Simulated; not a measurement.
# LiPt: what a guessed cell relaxes into

The task: take a trial cell of LiPt to zero force and stress.

Program: an electronic-structure code. Level of theory: DFT PBE, scalar-relativistic, plane waves, PAW. These are calculated values, not measurements.

## 1. The starting structure

It takes space group P1 (No. 1, triclinic). Conventional cell: a = 4.725 Å, b = 5.030 Å, c = 15.000 Å, α = 90.00°, β = 90.00°, γ = 118.01°. Li (site symmetry 1) has 2 Pt at 2.64 Å as nearest neighbours. Pt (site symmetry 1) is surrounded by 2 Li at 2.64 Å.

Structure file:

```xyz
2
Lattice="4.7250 0.0000 0.0000 -2.3625 4.4407 0.0000 0.0000 0.0000 15.0000" Properties=species:S:1:pos:R:3 pbc="T T F"
Li    2.3625    2.4295    7.8245
Pt    0.7875    4.4404    7.1755
```

Recipe of the guess: thin slice cut from a crystal along (111). Its size is a rough estimate.

Only a and b are periodic; c spans vacuum, so the box's volume, pressure and space group aren't properties of the sheet.

## 2. A first look at the guess

The input, input.yaml:

```yaml
crystal:
  lattice:
    - [4.725035, 0.0, 0.0]
    - [-2.362517, 4.440672, 0.0]
    - [0.0, 0.0, 15.0]
  atoms:
    - { symbol: Li, position: [0.77355108, 0.54710215, 0.52163435] }
    - { symbol: Pt, position: [0.66663082, 0.9999283, 0.47836565] }
  periodic: [true, true, false]
basis:
  ecutwfc: 420
kpoints:
  mp_grid: { grid: [4, 4, 1] }
hamiltonian:
  xc: pbe
scf:
  occupations: { method: gaussian, width: 0.1 }
  lower_state_search: "off"
output:
  forces: true
  stress: true
  eigenvalues: true
```

Started as:

```sh
dft run input.yaml --threads 1 --pin off --max-ram 2560MiB --backend cpu --events-out ev --progress --plain --runs-dir out
```

What it wrote, shortened:

```text
Warning: crystal.periodic: the lattice vector that does not repeat stood 0.000° off the slab's normal, 15.000 Å along it as the deck builds it. The run solves the slab on a vector along the normal, 25.098 Å long, with every atom where it was (on the deck's vector they left 14.35 Å outside [...]
Warning: RAYON_NUM_THREADS=1 ignored (pool sized by the plan → 1); use --threads N
[...]
Pseudopotentials: kind: paw
Pseudopotential: Li, paw, valence charge 3, recommended cutoff 420 eV (normal), Li.paw
Pseudopotential: Pt, paw, valence charge 18, recommended cutoff 420 eV (normal), Pt.paw
Functional definition: PBE
[...]
Crystal: 2 atoms, lattice volume = 526.616 Å³
Basis set: ecut = 420 eV, 10287 PW (Γ), exchange–correlation on 64×72×360 points (8 copies of the dense FFT grid, shifted against one another)
[...]
SCF converged after 11 iterations
Free energy (F): -12724.572977 eV
[...]
E sigma→0 (E₀):  -12724.546742 eV
Entropy (-TS):   -0.052470 eV (-26.235 meV/atom)
Fermi energy:    -5.172196 eV
[...]
--- Forces (eV/Å), atoms counted from 1 ---
  atom   1  Li     0.01106940     0.00144336    -0.25485581
  atom   2  Pt    -0.01108266    -0.00144267     0.25488986
[...]
--- 2D stress c σ (N/m, compression-positive) ---
       -1.650291       0.150164       0.000000
        0.150164      -1.433930       0.000000
        0.000000       0.000000       0.000000
  P = ½ c Tr σ = -1.5421 N/m
--- Band table (eV; the first three rows and the last of 10) ---
  k-point 0: bands = ["-100.7524", "-55.0921", "-55.0453", "-54.9492", "-51.0710", "-6.6158", "-5.6024", "-5.5212", "-5.3657", "-5.3012", "-5.2428", "-2.3446 (-2.3446°)", "-0.5038 (-0.5796°?)", "0.0625", "0.1985"]
[...]
  ° read free of the cell's end (the report's vacuum.weakly_bound_levels)
  °? not known for the slab's own: over its row's bound_up_to_ev there, or no deeper under its free states than its continued_xc_part_ev in size
```

Wall time 25 s (1 thread of Intel Xeon at 2.50GHz (Skylake/Cascade Lake), shared host); peak memory 0.55 GiB.

The probe gives largest force 0.26 eV/Å, gap on this mesh none (metal). A guess like this is first relaxed loosely on the coarse mesh.

## 3. A loose first relaxation

Changes to input.yaml since step 2:

```diff
@@ -22 +22,6 @@
   eigenvalues: true
+relax:
+  adjacent_minimum: "off"
+  f_tol: 0.04
+  max_steps: 70
+  cell: { stress_2d_tol: 0.16 }
```

Started as:

```sh
dft run input.yaml --threads 1 --pin off --max-ram 2560MiB --backend cpu --events-out ev --progress --plain --runs-dir out
```

What it wrote:

```text
Warning: crystal.periodic: the lattice vector that does not repeat stood 0.000° off the slab's normal, 15.000 Å along it as the deck builds it. The run solves the slab on a vector along the normal, 25.098 Å long, with every atom where it was (on the deck's vector they left 14.35 Å outside them, and the widest stretch free of ions among them is 0.65 Å). A fractional position that the run reports is one of the run's cell, which starts as this one, and not of the deck's: it goes into a deck with that cell's vectors. The slab on that cell runs as it stands in a deck that lists each atom with its symbol and moment, types crystal.periodic and leaves out crystal.checkpoint, crystal.saddle_side, crystal.structure_sha256, crystal.space_group, crystal.setting, crystal.reduce_to_primitive, crystal.supercell, crystal.defects and each atom's wyckoff. Where those keys changed the vectors of the plane, lay the indices of each lattice_plane and lattice_line anew on these rows. Along the normal they count this vector already. An outside_sphere can name other atoms there (type this run's as sites). In the order of the run's atom list the slab is: crystal.lattice: [[4.725035, 0.0, 0.0], [-2.362517, 4.440672, 0.0], [0.0, -0.0, 25.098061]]; position: [0.7735510799999998, 0.5471021499999998, 0.3117577588961952]; position: [0.6666308200000001, 0.9999282999999999, 0.2858979723573068];
Warning: RAYON_NUM_THREADS=1 ignored (pool sized by the plan → 1); use --threads N
crystal.periodic: the lattice vector that does not repeat stood 0.000° off the slab's normal, 15.000 Å along it as the deck builds it. The run solves the slab on a vector along the normal, 25.098 Å long, with every atom where it was (on the deck's vector they left 14.35 Å outside them, and the widest stretch free of ions among them is 0.65 Å). A fractional position that the run reports is one of the run's cell, which starts as this one, and not of the deck's: it goes into a deck with that cell's vectors. The slab on that cell runs as it stands in a deck that lists each atom with its symbol and moment, types crystal.periodic and leaves out crystal.checkpoint, crystal.saddle_side, crystal.structure_sha256, crystal.space_group, crystal.setting, crystal.reduce_to_primitive, crystal.supercell, crystal.defects and each atom's wyckoff. Where those keys changed the vectors of the plane, lay the indices of each lattice_plane and lattice_line anew on these rows. Along the normal they count this vector already. An outside_sphere can name other atoms there (type this run's as sites). In the order of the run's atom list the slab is: crystal.lattice: [[4.725035, 0.0, 0.0], [-2.362517, 4.440672, 0.0], [0.0, -0.0, 25.098061]]; position: [0.7735510799999998, 0.5471021499999998, 0.3117577588961952]; position: [0.6666308200000001, 0.9999282999999999, 0.2858979723573068];
Engine: dft, x86_64-unknown-linux-gnu
[... 4 set-up lines as earlier in the session ...]
  parameter kappa = 0.804
  parameter beta = 0.06672455060314922
  exchange = pbe_x(kappa = kappa, mu = beta*pi^2/3)
  correlation = pbe_c(beta = beta)
Crystal: 2 atoms, lattice volume = 526.616 Å³
Basis set: ecut = 420 eV, 10287 PW (Γ), exchange–correlation on 64×72×360 points (8 copies of the dense FFT grid, shifted against one another)
Bands: 15, of which v1, the nominal top of the filled ones, is band 11 counted from 1 (10 counted from 0)
Symmetry: 1 space group operations
Space group: P1 (ITA 1), of the structure as read, at distance tolerance 8.1e-5 Å
k-points: 10 of 16 (time reversal used)
Non-local potential: Li, projectors of the file, l = 0: 3, l = 1: 2, l = 2: 1
Non-local potential: Pt, projectors of the file, l = 0: 3, l = 1: 2, l = 2: 2, l = 3: 1
PAW form: soft (Blöchl's): semilocal exchange-correlation on the pseudo side does not see the compensation charge
PAW one-centre angular grid: Li, 110 points (default); XC on 64 Gauss nodes
PAW one-centre angular grid: Pt, 590 points (default); XC on 64 Gauss nodes
Initial density: superposition of atomic densities (neutral atoms: chi_scale 0, normalization atom), corrected by the library's trained network
Initial wavefunctions: pseudopotential atomic-orbital guess
Functional: x = pbe(κ = 0.804, μ = 0.2195149727645171), c = pbe(β = 0.06672455060314922)
SCF iter   1: F=—  HF=-12724.576134 eV  |F-HF|=—  |Δ(HF+E_count)|=         —  Δρ=3.04e-3  dr2=2.70e-2  ethr=1.77e-3  ⟨swp⟩=10.1  Hψ=1170  notcnv=0
preconditioner: auto → LDOS  [metal: Δε(μ)=0.041 eV  Ē_g=4.377 eV  σ=0.100 eV  W_gap=0.22  n_scr=42 (ndim 8)  ℏωp=5.4 eV  f_vac=0.814  D(μ)=10.43/eV (n_scr^D=72)  β→1.0]
SCF iter   2: F=—  HF=-12724.578260 eV  |F-HF|=—  |Δ(HF+E_count)|=   2.13e-3  Δρ=3.77e-3  dr2=5.19e-2  ethr=1.29e-4  ⟨swp⟩=2.3  Hψ=338  notcnv=0
SCF iter   3: F=—  HF=-12724.580389 eV  |F-HF|=—  |Δ(HF+E_count)|=   2.13e-3  Δρ=4.64e-3  dr2=7.38e-2  ethr=1.29e-4  ⟨swp⟩=2.5  Hψ=259  notcnv=0
SCF iter   4: F=—  HF=-12724.576920 eV  |F-HF|=—  |Δ(HF+E_count)|=   3.47e-3  Δρ=3.38e-3  dr2=3.89e-2  ethr=1.29e-4  ⟨swp⟩=1.0  Hψ=150  notcnv=0
SCF iter   5: F=—  HF=-12724.573067 eV  |F-HF|=—  |Δ(HF+E_count)|=   3.85e-3  Δρ=9.27e-4  dr2=3.08e-3  ethr=1.29e-4  ⟨swp⟩=1.0  Hψ=150  notcnv=0
SCF iter   6: F=—  HF=-12724.572929 eV  |F-HF|=—  |Δ(HF+E_count)|=   1.38e-4  Δρ=4.30e-4  dr2=6.82e-4  ethr=1.47e-5  ⟨swp⟩=1.8  Hψ=190  notcnv=0
SCF iter   7: F=—  HF=-12724.572917 eV  |F-HF|=—  |Δ(HF+E_count)|=   1.21e-5  Δρ=1.33e-4  dr2=1.00e-4  ethr=3.25e-6  ⟨swp⟩=1.4  Hψ=162  notcnv=0
SCF iter   8: F=—  HF=-12724.573000 eV  |F-HF|=—  |Δ(HF+E_count)|=   8.31e-5  Δρ=4.48e-5  dr2=1.21e-5  ethr=4.78e-7  ⟨swp⟩=2.0  Hψ=184  notcnv=0
SCF iter   9: F=—  HF=-12724.572974 eV  |F-HF|=—  |Δ(HF+E_count)|=   2.65e-5  Δρ=2.23e-5  dr2=2.15e-6  ethr=5.75e-8  ⟨swp⟩=2.0  Hψ=205  notcnv=0
SCF iter  10: F=—  HF=-12724.572976 eV  |F-HF|=—  |Δ(HF+E_count)|=   2.67e-6  Δρ=1.14e-5  dr2=3.91e-7  ethr=1.02e-8  ⟨swp⟩=2.1  Hψ=225  notcnv=0
iter 11 did not close the SCF: its close was put off until two iterations running show no level that it waits for move by more than its bar (scf_convergence_deferred on its scf_iter line)
SCF iter  11: F=-12724.572977 eV  HF=-12724.572977 eV  |F-HF|=2.81e-7  |Δ(HF+E_count)|=   2.28e-7  Δρ=3.97e-6  dr2=8.57e-8  ethr=4.76e-10  ⟨swp⟩=8.5  Hψ=839  notcnv=0
SCF iter  12: F=-12724.572977 eV  HF=-12724.572977 eV  |F-HF|=5.30e-8  |Δ(HF+E_count)|=   2.56e-7  Δρ=1.65e-6  dr2=1.73e-8  ethr=4.08e-10  ⟨swp⟩=4.3  Hψ=608  notcnv=0
SCF 1 converged in 12 iterations: F = -12724.572977 eV  dr2 = 1.73e-8
relax step   1: F+E_penalty+E_count = -12724.57297692 eV  Δ(F+E_penalty+E_count) = +0.000e0 eV  max|allowed force component| = 2.549e-1 eV/Å  Δτ_max = 0.0000 Å  P = -1.542 N/m  Ω = 526.616 Å³  fix = [c, alpha, beta]  reactions: c +0.000 N/m; alpha +0.000, beta +0.000 N/m/rad  (12 SCF iters, dr2 threshold 1.00e-7 eV, accepted)
[... from here on, the SCF cycles and remarks between the steps are left out ...]
relax step   2: F+E_penalty+E_count = -12724.70176938 eV  Δ(F+E_penalty+E_count) = -1.288e-1 eV  max|allowed force component| = 8.776e-2 eV/Å  Δτ_max = 0.1947 Å  P = -1.336 N/m  Ω = 507.753 Å³  energy of the carried Pulay correction = +2.116e-4 eV  fix = [c, alpha, beta]  reactions: c -0.000 N/m; alpha -0.000, beta +0.000 N/m/rad  (11 SCF iters, dr2 threshold 2.00e-7 eV, accepted)
relax step   3: F+E_penalty+E_count = -12724.88295647 eV  Δ(F+E_penalty+E_count) = -1.812e-1 eV  max|allowed force component| = 1.502e-1 eV/Å  Δτ_max = 0.1969 Å  P = -1.425 N/m  Ω = 472.161 Å³  energy of the carried Pulay correction = +6.327e-4 eV  fix = [c, alpha, beta]  reactions: c -0.000 N/m; alpha +0.000, beta +0.000 N/m/rad  (10 SCF iters, dr2 threshold 2.00e-7 eV, accepted)
relax step   4: F+E_penalty+E_count = -12725.06690876 eV  Δ(F+E_penalty+E_count) = -1.840e-1 eV  max|allowed force component| = 1.080e-1 eV/Å  Δτ_max = 0.1936 Å  P = -1.532 N/m  Ω = 438.210 Å³  energy of the carried Pulay correction = +1.064e-3 eV  fix = [c, alpha, beta]  reactions: c +0.000 N/m; alpha +0.000, beta -0.000 N/m/rad  (12 SCF iters, dr2 threshold 2.00e-7 eV, accepted)
relax step   5: F+E_penalty+E_count = -12725.22862210 eV  Δ(F+E_penalty+E_count) = -1.617e-1 eV  max|allowed force component| = 1.214e-1 eV/Å  Δτ_max = 0.1051 Å  P = -1.424 N/m  Ω = 407.371 Å³  energy of the carried Pulay correction = +1.482e-3 eV  fix = [c, alpha, beta]  reactions: c +0.000 N/m; alpha +0.000, beta +0.000 N/m/rad  (11 SCF iters, dr2 threshold 2.00e-7 eV, accepted)
relax step   6: F+E_penalty+E_count = -12725.41476040 eV  Δ(F+E_penalty+E_count) = -1.861e-1 eV  max|allowed force component| = 3.901e-1 eV/Å  Δτ_max = 0.0658 Å  P = -1.420 N/m  Ω = 380.754 Å³  energy of the carried Pulay correction = +1.866e-3 eV  fix = [c, alpha, beta]  reactions: c +0.000 N/m; alpha +0.000, beta +0.000 N/m/rad  (10 SCF iters, dr2 threshold 2.00e-7 eV, accepted)
relax step   7: F+E_penalty+E_count = -12725.69819389 eV  Δ(F+E_penalty+E_count) = -2.834e-1 eV  max|allowed force component| = 3.266e-1 eV/Å  Δτ_max = 0.1374 Å  P = -1.963 N/m  Ω = 357.798 Å³  energy of the carried Pulay correction = +2.216e-3 eV  fix = [c, alpha, beta]  reactions: c -0.000 N/m; alpha +0.000, beta +0.000 N/m/rad  (9 SCF iters, dr2 threshold 2.00e-7 eV, accepted)
relax step   8: F+E_penalty+E_count = -12726.08075166 eV  Δ(F+E_penalty+E_count) = -3.826e-1 eV  max|allowed force component| = 1.556e-1 eV/Å  Δτ_max = 0.0875 Å  P = -2.793 N/m  Ω = 335.695 Å³  energy of the carried Pulay correction = +2.571e-3 eV  fix = [c, alpha, beta]  reactions: c +0.000 N/m; alpha +0.000, beta +0.000 N/m/rad  (11 SCF iters, dr2 threshold 2.00e-7 eV, accepted)
relax step   9: F+E_penalty+E_count = -12726.52719693 eV  Δ(F+E_penalty+E_count) = -4.464e-1 eV  max|allowed force component| = 1.023e-1 eV/Å  Δτ_max = 0.0778 Å  P = -3.545 N/m  Ω = 312.944 Å³  energy of the carried Pulay correction = +2.955e-3 eV  fix = [c, alpha, beta]  reactions: c -0.000 N/m; alpha +0.000, beta +0.000 N/m/rad  (10 SCF iters, dr2 threshold 2.00e-7 eV, accepted)
relax step  10: F+E_penalty+E_count = -12726.96867372 eV  Δ(F+E_penalty+E_count) = -4.415e-1 eV  max|allowed force component| = 8.592e-2 eV/Å  Δτ_max = 0.0590 Å  P = -3.356 N/m  Ω = 289.754 Å³  energy of the carried Pulay correction = +3.368e-3 eV  fix = [c, alpha, beta]  reactions: c -0.000 N/m; alpha -0.000, beta -0.000 N/m/rad  (10 SCF iters, dr2 threshold 2.00e-7 eV, accepted)
relax step  11: F+E_penalty+E_count = -12727.24130606 eV  Δ(F+E_penalty+E_count) = -2.726e-1 eV  max|allowed force component| = 8.724e-2 eV/Å  Δτ_max = 0.0312 Å  P = -0.359 N/m  Ω = 266.228 Å³  energy of the carried Pulay correction = +3.810e-3 eV  fix = [c, alpha, beta]  reactions: c -0.000 N/m; alpha -0.000, beta -0.000 N/m/rad  (10 SCF iters, dr2 threshold 2.00e-7 eV, accepted)
relax step  12: F+E_penalty+E_count = -12726.99492463 eV  Δ(F+E_penalty+E_count) = +2.464e-1 eV  max|allowed force component| = 1.847e0 eV/Å  Δτ_max = 0.1958 Å  P = +1.696 N/m  Ω = 256.589 Å³  energy of the carried Pulay correction = +3.998e-3 eV  fix = [c, alpha, beta]  (11 SCF iters, dr2 threshold 2.00e-7 eV, rejected (line search))
relax step  13: F+E_penalty+E_count = -12727.26638998 eV  Δ(F+E_penalty+E_count) = -2.508e-2 eV  max|allowed force component| = 1.054e-1 eV/Å  Δτ_max = 0.0979 Å  P = +0.198 N/m  Ω = 261.614 Å³  energy of the carried Pulay correction = +3.899e-3 eV  fix = [c, alpha, beta]  reactions: c -0.000 N/m; alpha -0.000, beta -0.000 N/m/rad  (14 SCF iters, accepted)
relax step  14: F+E_penalty+E_count = -12727.29491640 eV  Δ(F+E_penalty+E_count) = -2.853e-2 eV  max|allowed force component| = 1.204e-1 eV/Å  Δτ_max = 0.0981 Å  P = +0.214 N/m  Ω = 260.345 Å³  energy of the carried Pulay correction = +3.924e-3 eV  fix = [c, alpha, beta]  reactions: c +0.000 N/m; alpha -0.000, beta -0.000 N/m/rad  (10 SCF iters, dr2 threshold 2.00e-7 eV, accepted)
relax step  15: F+E_penalty+E_count = -12727.34695647 eV  Δ(F+E_penalty+E_count) = -5.204e-2 eV  max|allowed force component| = 1.126e-1 eV/Å  Δτ_max = 0.1500 Å  P = +0.535 N/m  Ω = 256.597 Å³  energy of the carried Pulay correction = +3.998e-3 eV  fix = [c, alpha, beta]  reactions: c +0.000 N/m; alpha -0.000, beta +0.000 N/m/rad  (11 SCF iters, dr2 threshold 2.00e-7 eV, accepted)
relax step  16: F+E_penalty+E_count = -12727.42101489 eV  Δ(F+E_penalty+E_count) = -7.406e-2 eV  max|allowed force component| = 1.780e-2 eV/Å  Δτ_max = 0.1667 Å  P = +0.288 N/m  Ω = 257.340 Å³  energy of the carried Pulay correction = +3.983e-3 eV  fix = [c, alpha, beta]  reactions: c -0.000 N/m; alpha +0.000, beta +0.000 N/m/rad  (11 SCF iters, dr2 threshold 2.00e-7 eV, accepted)
relax step  17: F+E_penalty+E_count = -12727.42335851 eV  Δ(F+E_penalty+E_count) = -2.344e-3 eV  max|allowed force component| = 2.643e-3 eV/Å  Δτ_max = 0.0097 Å  P = +0.038 N/m  Ω = 258.873 Å³  energy of the carried Pulay correction = +3.953e-3 eV  fix = [c, alpha, beta]  reactions: c +0.000 N/m; alpha -0.000, beta +0.000 N/m/rad  (7 SCF iters, dr2 threshold 2.00e-7 eV, accepted)
relax step  18: F+E_penalty+E_count = -12727.42129403 eV  Δ(F+E_penalty+E_count) = +2.064e-3 eV  max|allowed force component| = 2.559e-3 eV/Å  Δτ_max = 0.0000 Å  P = +0.038 N/m  Ω = 258.873 Å³  fix = [c, alpha, beta]  reactions: c +0.000 N/m; alpha -0.000, beta +0.000 N/m/rad  stress off target by 9.27e-2 N/m on what of the cell is left free  SCF on the basis re-selected at this cell (its energy is not comparable with the rows above)  (9 SCF iters)
basis re-selected at this cell: Δ(F+E_penalty+E_count) = +2.064e-3 eV, ΔP = +0.000 N/m vs the last step (what re-selecting the basis moved, of the pressure what is left beyond the Pulay correction that the steps carried, after the strain that the cell walked since its last selection, with what the two solves' SCF thresholds leave and, on support functions, any second-order correction that the steps lacked; it is no measure of the basis error at this ecutwfc). The dense FFT grid was sized anew with the basis: this SCF ran on 18×32×180 points, the steps before it on 32×36×180, so part of this shift can come from that change (see relax.cell in the input reference). This SCF's stress stands 9.27e-2 N/m from its target on what of the cell is left free (relax.cell.stress_2d_tol is 1.60e-1 N/m) and its largest allowed force component is 2.56e-3 eV/Å (relax.f_tol is 4.00e-2 eV/Å): within both
SCF converged after 9 iterations
an eigenvalue changed by more than its tolerance at an iteration that met the thresholds in force, so the SCF went on 2 times, its first undamped step at iteration 8: the last check found none over its tolerance
Free energy (F): -12727.421294 eV
Harris-Foulkes:  -12727.421294 eV  (|F-HF|=2.55e-11)
Internal energy: -12727.400380 eV  (E = F + TS)
E sigma→0 (E₀):  -12727.410837 eV
Entropy (-TS):   -0.020914 eV (-10.457 meV/atom)
Fermi energy:    -4.268371 eV
--- Per-component energies (eV) ---
  E_band       = -710.637633
  E_kinetic    = 661.666147
  E_local      = -24249.494455  (includes V_loc(G=0)·N_el)
  E_nonlocal   = 167.910931
  E_hartree    = 11664.663076
  E_xc         = -271.979480
  E_vxc        = -315.646618  (∫ρ·V_xc dr)
  E_paw        = -9476.377959  (= ΣΔE_a)
  E_vpaw       = -304.400393  (= ΣTr[D̂ρ^β])
  E_aug_tail   = 0.000207  (compensation charges beyond the density's cutoff)
  E_ewald      = 8776.211153
  E_smearing   = -0.020914  (= −TS)
  E_closure    = -0.000000  (closes the sum)
  Σ components = -12727.421294   (vs F -12727.421294, Δ=0.00e0)
--- Forces (eV/Å), atoms counted from 1 ---
  atom   1  Li     0.00115920    -0.00041541     0.00255824
  atom   2  Pt    -0.00115899     0.00041634    -0.00255952
  max |Σ_I F_I| component: 1.28e-6 eV/Å
--- 2D stress c σ (N/m, compression-positive) ---
        0.031560      -0.054571      -0.000000
       -0.054571       0.043986       0.000000
       -0.000000       0.000000       0.000000
  P = ½ c Tr σ = 0.0378 N/m
--- Band table (eV; the first three rows and the last of 10) ---
  k-point 0: bands = ["-101.6455", "-55.8677", "-55.7608", "-55.7128", "-49.9853", "-10.2408", "-7.8274", "-6.4188", "-6.3291", "-4.2789", "-4.2209", "-3.5267", "-1.0189 (-1.0523°)", "-0.2916", "-0.1461"]
  k-point 1: bands = ["-101.6455", "-55.8677", "-55.7605", "-55.7148", "-49.9836", "-10.1775", "-7.3146", "-6.4748", "-6.2965", "-4.3257", "-4.2153", "-3.0030", "-2.1930 (-2.1930°)", "-0.4416", "0.3537"]
  k-point 2: bands = ["-101.6455", "-55.8676", "-55.7603", "-55.7168", "-49.9820", "-10.1248", "-6.5847", "-6.4982", "-6.0334", "-4.3708", "-4.2106", "-4.1252", "-1.7229", "-0.7846", "1.1650"]
  k-point 9: bands = ["-101.6075", "-56.4782", "-55.6992", "-55.6501", "-49.9417", "-8.0644", "-7.8358", "-6.6085", "-5.4245", "-5.1684", "-1.5963", "-0.1108", "2.4716", "2.7873", "4.5936"]
  ° read free of the cell's end (the report's vacuum.weakly_bound_levels)
--- Relaxed structure (17 steps of the walk, 16 accepted, 1 SCFs on fresh bases) ---
  F+E_penalty+E_count = -12727.42129403 eV   max|allowed force component| = 2.559e-3 eV/Å   (the final SCF, on the basis selected at the relaxed cell)
  cell:  # Å, volume = 258.8729 Å³
    - [2.4999469327349177, -0.48596676188549565, 3.880899205667837e-115]
    - [-1.7066934149947433, 4.457636976907082, -4.338535407612133e-115]
    - [2.0614248359790545e-114, -1.355365001483602e-114, 25.098061]
  atoms:
    - { symbol: Li, position: [0.7199486184700123, 0.5235194207391712, 0.2817750845954286] }
    - { symbol: Pt, position: [0.7202332815299876, 1.0235110292608283, 0.31588064665807347] }
```

Run time: 8.8 min. Hardware: 1 thread of Intel Xeon at 2.50GHz (Skylake/Cascade Lake), shared host; peak memory 0.58 GiB.

Relaxation path:

```tsv
step	energy from step 1 (eV/cell)	largest force component (eV/Å)	area (Å²)
1	0.0000	0.2549	20.982
2	-0.1288	0.0878	20.231
3	-0.3100	0.1502	18.813
4	-0.4939	0.1080	17.460
5	-0.6556	0.1214	16.231
6	-0.8418	0.3901	15.171
7	-1.1252	0.3266	14.256
8	-1.5078	0.1556	13.375
9	-1.9542	0.1023	12.469
10	-2.3957	0.0859	11.545
11	-2.6683	0.0872	10.607
12	-2.4219	1.8472	10.223
13	-2.6934	0.1054	10.424
14	-2.7219	0.1204	10.373
15	-2.7740	0.1126	10.224
16	-2.8480	0.0178	10.253
17	-2.8504	0.0026	10.314
18	-2.8483	0.0026	10.314
```

Step 1 is the start. The plane-wave basis is chosen anew at step 18, where the geometry repeats and the energy can jump. Not accepted: step 12. The program itself set the box along c to 25.1 Å, to cut off the images.

```tsv
	before	after
a (Å)	4.725	2.547
b (Å)	5.030	4.773
γ (°)	118.0	122.0
area (Å²/atom)	10.49	5.16
thickness between outermost nuclei (Å)	0.65	0.86
shortest distance (Å)	2.635	2.535
layer group	p1 (No. 1)	p112 (No. 3)
```

(Continued in part 2 of 3.)
